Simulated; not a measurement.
# SVWN5/6-31G(d) (spherical functions) run of C6H7N (3-methylpyridine)

What is the energy change on altering one bond length of C6H7N (3-methylpyridine) at SVWN5/6-31G* (spherical functions)? 

The calculation is run with an electronic-structure code.

49 further runs of the same task are left out: 49 set aside as unsound or not needed. Runs told in other sessions of the task aren't counted.

## (1) The system as given

C6H7N: 14 atoms, total charge 0, spin state singlet. SMILES: `Cc1cccnc1`. Geometry: relaxed at PBE0-D4/def2-TZVP.

Bond lengths: C1–C2 1.496 Å, C2–C3 1.390 Å, C3–C4 1.383 Å, C4–C5 1.387 Å, C5–N6 1.327 Å, C2–C7 1.391 Å, N6–C7 1.328 Å, C1–H8 1.093 Å, C1–H9 1.093 Å, C1–H10 1.091 Å, C3–H11 1.086 Å, C4–H12 1.084 Å, C5–H13 1.087 Å, C7–H14 1.088 Å. Some angles: C1–C2–C3 121.9°, C1–C2–C7 121.4°, C3–C2–C7 116.7°, C2–C3–C4 119.5°, C3–C4–C5 118.5°, C4–C5–N6 123.1°, C5–N6–C7 117.5°, C2–C7–N6 124.6°, C2–C1–H8 111.2°, C2–C1–H9 111.2°.

## (2) A single-point energy at SVWN5/6-31G(d) (spherical functions)

File input.yaml:

```yaml
crystal:
  periodic: [false, false, false]
  atoms:
    - {symbol: C, position_ang: [0.524950, -1.512410, 1.327200]}
    - {symbol: C, position_ang: [0.224560, -0.405030, 0.367760]}
    - {symbol: C, position_ang: [-1.070980, -0.129080, -0.055040]}
    - {symbol: C, position_ang: [-1.291690, 0.907450, -0.943280]}
    - {symbol: C, position_ang: [-0.202590, 1.643880, -1.386730]}
    - {symbol: N, position_ang: [1.042560, 1.400960, -0.999040]}
    - {symbol: C, position_ang: [1.235050, 0.401840, -0.145980]}
    - {symbol: H, position_ang: [0.202320, -2.478600, 0.930130]}
    - {symbol: H, position_ang: [0.007360, -1.363200, 2.278590]}
    - {symbol: H, position_ang: [1.594470, -1.574950, 1.533780]}
    - {symbol: H, position_ang: [-1.901330, -0.725030, 0.311300]}
    - {symbol: H, position_ang: [-2.290600, 1.144890, -1.289580]}
    - {symbol: H, position_ang: [-0.339560, 2.465350, -2.084670]}
    - {symbol: H, position_ang: [2.265470, 0.223930, 0.155570]}
basis:
  gaussian:
    orbitals: 6-31G_st_-spherical.json
hamiltonian:
  xc: {name: SVWN5}
accuracy: high
output: {orbitals: {seedname: orbitals}}
```

The basis set 6-31G* is read from a file made from the Basis Set Exchange's data (not shown).

Command:

```
$ dft run input.yaml --threads 1 --pin off --max-ram 3480MiB --events-out events.jsonl --progress --plain --runs-dir runs
```

What it wrote:

```text
Warning: RAYON_NUM_THREADS=1 ignored (pool sized by the plan → 1); use --threads N
Functional definition: SVWN5
  name "SVWN5"
  exchange = slater_x
  correlation = vwn5_c
2824 factors; integrals over basis functions are off by at most 5.3e-9 eV
mean field evaluation 1: about -7743.6786 eV, gradient 6.6e1 eV
mean field evaluation 2: about -7735.0466 eV, gradient 8.8e1 eV
mean field evaluation 4: about -7754.7843 eV, gradient 8.5e0 eV
mean field evaluation 8: about -7754.9269 eV, gradient 2.1e-1 eV
mean field evaluation 16: about -7754.9270 eV, gradient 7.1e-5 eV
mean field -7754.92700886 eV, -284.9883110973 hartree, gradient 4.5e-8 eV, S^2 0.000000; 0 other end points of the search recorded, 0 dependent functions left out
reference -7754.92701143 eV, -284.9883111916 hartree; 25, 25 occupied and 87, 87 virtual orbitals, 2824 factors
Total energy: -7754.92701143 eV, -284.9883111916 hartree
```

Run time: 9.9 s. Hardware: 1 thread of Intel Xeon Platinum 8259CL at 2.50GHz (Skylake/Cascade Lake), shared host; peak memory 0.39 GiB.

## (3) The distorted shape, same level

File run.yaml:

```yaml
crystal:
  periodic: [false, false, false]
  atoms:
    - symbol: C
      position_ang: [0.545497, -1.635640, 1.431899]
    - symbol: C
      position_ang: [0.245107, -0.528260, 0.472459]
    - symbol: C
      position_ang: [-1.050433, -0.252310, 0.049659]
    - symbol: C
      position_ang: [-1.271143, 0.784220, -0.838581]
    - symbol: C
      position_ang: [-0.182043, 1.520650, -1.282031]
    - symbol: N
      position_ang: [1.063107, 1.277730, -0.894341]
    - symbol: C
      position_ang: [1.255597, 0.278610, -0.041281]
    - symbol: H
      position_ang: [0.222867, -2.601830, 1.034829]
    - symbol: H
      position_ang: [0.027907, -1.486430, 2.383289]
    - symbol: H
      position_ang: [1.615017, -1.698180, 1.638479]
    - symbol: H
      position_ang: [-1.880783, -0.848260, 0.415999]
    - symbol: H
      position_ang: [-2.270053, 1.021660, -1.184881]
    - symbol: H
      position_ang: [-0.339560, 2.465350, -2.084670]
    - symbol: H
      position_ang: [2.286017, 0.100700, 0.260269]
basis:
  gaussian:
    orbitals: 6-31G_st_-spherical.json
hamiltonian:
  xc: {name: SVWN5}
accuracy: high
output: {orbitals: {seedname: orbitals}}
```

The basis set 6-31G* is read from a file made from the Basis Set Exchange's data (not shown).

Command:

```
$ dft run run.yaml --threads 1 --pin off --max-ram 3480MiB --events-out events.jsonl --progress --plain --runs-dir runs
```

What it wrote:

```text
Warning: RAYON_NUM_THREADS=1 ignored (pool sized by the plan → 1); use --threads N
[... 4 set-up lines as earlier in the session ...]
2824 factors; integrals over basis functions are off by at most 4.8e-9 eV
mean field evaluation 1: about -7743.1650 eV, gradient 6.6e1 eV
mean field evaluation 2: about -7732.2533 eV, gradient 9.3e1 eV
mean field evaluation 4: about -7754.4853 eV, gradient 9.2e0 eV
mean field evaluation 8: about -7754.6607 eV, gradient 2.8e-1 eV
mean field evaluation 16: about -7754.6609 eV, gradient 6.1e-5 eV
mean field -7754.66086629 eV, -284.9785305381 hartree, gradient 7.0e-8 eV, S^2 0.000000; 0 other end points of the search recorded, 0 dependent functions left out
reference -7754.66086890 eV, -284.9785306343 hartree; 25, 25 occupied and 87, 87 virtual orbitals, 2824 factors
Total energy: -7754.66086890 eV, -284.9785306343 hartree
```

Run time: 9.6 s. Hardware: 1 thread of Intel Xeon Platinum 8259CL at 2.50GHz (Skylake/Cascade Lake), shared host; peak memory 0.39 GiB.

## (4) Summary of results

Level: SVWN5/6-31G* (spherical functions).

| quantity | value |
| --- | --- |
| first shape: total energy | -284.98831 Eh |
| first shape: HOMO energy | -5.46 eV |
| first shape: LUMO energy | -1.48 eV |
| first shape: HOMO–LUMO gap | 3.98 eV |
| distorted shape: total energy | -284.97853 Eh |
| distorted shape: HOMO energy | -5.50 eV |
| distorted shape: LUMO energy | -1.50 eV |
| distorted shape: HOMO–LUMO gap | 3.99 eV |
| energy change with the C5–H13 bond stretched from 1.087 to 1.250 Å | 0.266 eV |

What this shows: With the C5–H13 bond stretched from 1.087 to 1.250 Å the energy rises by 0.27 eV (6.1 kcal/mol). The first shape isn't relaxed at this level, so the change isn't measured from a minimum.
